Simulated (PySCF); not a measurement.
**FrC (quartet) with other numerical set-ups**

The method stays; parts of the set-up, such as the basis or the Hamiltonian, are changed.

Program: PySCF 2.14.0. Level of theory: each script names its method and basis. These are calculated values, not measurements.

5 further runs of the same task are left out: 1 for a known fault of the program, 4 that didn't finish.

## (1) The system as given

FrC (quartet): 2 atoms, charge 0, spin multiplicity 4.

Bond lengths: Fr1–C2 2.769 Å.

## (2) The run that the others are compared with

Input file input.py:

```python
from pyscf import gto, scf, mp

mol = gto.M(
    atom='Fr 0 0 0; C 0 0 2.769',
    basis='jorge-dzp',
    charge=0,
    spin=3,
    verbose=3,
)
mf = scf.UHF(mol)
mf.kernel()
mp.MP2(mf, frozen=35).kernel()
mf.dip_moment()
print('orbital energies (hartree):', [e[max(0, n-3):n+3].round(4) for e, n in zip(mf.mo_energy, mol.nelec)])
```

Command:

```
$ python input.py
```

Its log is not repeated here.

In short: E(SCF) = -22502.842171 Eh, E(MP2) − E(SCF) = -0.12490 Eh, ⟨S²⟩ = 3.755, μ = 9.83 D (of the SCF density).

No relativity is included for the heavy element. The bond length is a typed value, not an optimised one. The quartet is typed in the script; nothing here shows that it is the ground state.

## (3) Cc-pvdz-dk (X2C on)

Edit 1 changes basis set: jorge-dzp → cc-pvdz-dk; spin-free X2C: off → on.

input.py, as its differences from that of step 2:

```diff
@@ -4,3 +4,3 @@
     atom='Fr 0 0 0; C 0 0 2.769',
-    basis='jorge-dzp',
+    basis='cc-pvdz-dk',
     charge=0,
@@ -10,2 +10,3 @@
 mf = scf.UHF(mol)
+mf = mf.sfx2c1e()
 mf.kernel()
```

Command:

```
$ python input.py
```

The program printed:

```text
WARN: HOMO -0.0707463528139569 >= LUMO -0.0779663997989808

converged SCF energy = -24303.0397223464  <S^2> = 3.7573564  2S+1 = 4.0036765
E(UMP2) = -24303.1261207715  E_corr = -0.0863984250934809
E(SCS-UMP2) = -24303.1188293198  E_corr = -0.0791069734308243
Dipole moment(X, Y, Z, Debye): -0.00000,  0.00000, -9.92717
orbital energies (hartree): [array([-0.2578, -0.2578, -0.2564, -0.0046,  0.0129,  0.0129]), array([-0.6154, -0.6139, -0.3776, -0.0045,  0.013 ,  0.013 ])]
```

Wall time 30 s (1 thread, shared host).

This run: E(SCF) = -24303.039722 Eh, E(MP2) − E(SCF) = -0.08640 Eh, ⟨S²⟩ = 3.757, μ = 9.93 D (of the SCF density).

## (4) Spin-free X2C on

Edit 2 changes spin-free X2C: off → on.

input.py, as its differences from that of step 2:

```diff
@@ -10,2 +10,3 @@
 mf = scf.UHF(mol)
+mf = mf.sfx2c1e()
 mf.kernel()
```

Command:

```
$ python input.py
```

The program printed:

```text
WARN: HOMO -0.168667516457282 >= LUMO -0.171584188183956

converged SCF energy = -23765.0472568072  <S^2> = 3.754996  2S+1 = 4.0024972
E(UMP2) = -23765.1695392277  E_corr = -0.122282420555295
E(SCS-UMP2) = -23765.1606238013  E_corr = -0.113366994115107
Dipole moment(X, Y, Z, Debye): -0.00000,  0.00000, -9.97997
orbital energies (hartree): [array([-0.2533, -0.2533, -0.2512,  0.0213,  0.2029,  0.2029]), array([-0.6173, -0.6146, -0.3688,  0.0248,  0.1972,  0.1972])]
```

Run time: 2.8 s. Hardware: 1 thread, shared host.

This run: E(SCF) = -23765.047257 Eh, E(MP2) − E(SCF) = -0.12228 Eh, ⟨S²⟩ = 3.755, μ = 9.98 D (of the SCF density).

## (5) Crenbl (core potential on)

Edit 3 changes basis set: jorge-dzp → crenbl; core potential: off → on; frozen orbitals: 35 → none. The core potential changes with it: totals don't compare.

input.py, as its differences from that of step 2:

```diff
@@ -4,3 +4,4 @@
     atom='Fr 0 0 0; C 0 0 2.769',
-    basis='jorge-dzp',
+    basis='crenbl',
+    ecp={'Fr': 'crenbl', 'C': 'crenbl'},
     charge=0,
@@ -11,3 +12,3 @@
 mf.kernel()
-mp.MP2(mf, frozen=35).kernel()
+mp.MP2(mf).kernel()
 mf.dip_moment()
```

Command:

```
$ python input.py
```

The program printed:

```text
WARN: HOMO -0.160615794504025 >= LUMO -0.163165382999301

converged SCF energy = -24.2995931909795  <S^2> = 3.760252  2S+1 = 4.0051227
E(UMP2) = -24.4515667722042  E_corr = -0.151973581224762
E(SCS-UMP2) = -24.4422280773455  E_corr = -0.142634886366051
Dipole moment(X, Y, Z, Debye):  0.00000, -0.00000, -9.76326
orbital energies (hartree): [array([-0.2643, -0.2643, -0.2642,  0.0077,  0.0318,  0.0318]), array([-0.6134, -0.6129, -0.3738,  0.007 ,  0.0321,  0.0321])]
```

It took 1.2 s on 1 thread, shared host.

This run: E(SCF) = -24.299593 Eh, E(MP2) − E(SCF) = -0.15197 Eh, ⟨S²⟩ = 3.760, μ = 9.76 D (of the SCF density).

## (6) Side by side

```
                       run  E(SCF) (hartree)  from base (eV)  gap, α spin (eV)  SCF dipole (D)  functions                           after the SCF
                      base     -22502.842171               0              7.50            9.83         72  MP2 correlation -3.399 eV, core frozen
       cc-pvdz-dk (X2C on)     -24303.039722  not comparable              6.85            9.93         75  MP2 correlation -2.351 eV, core frozen
          spin-free X2C on     -23765.047257     -34346.3501              7.42            9.98         72  MP2 correlation -3.327 eV, core frozen
crenbl (core potential on)        -24.299593  not comparable               n/a            9.76         56               MP2 correlation -4.135 eV
```

Wall time on 1 thread, shared host, start-up included: base 2.6 s; cc-pvdz-dk (X2C on) 30 s; spin-free X2C on 2.8 s; crenbl (core potential on) 1.2 s.

In words: Scalar relativity lowers the total energy by 34346.35 eV, nearly all of it in the inner shells; a basis contracted without relativity catches only part of it. The dearest run is “cc-pvdz-dk (X2C on)”, at 30 s against 2.6 s.
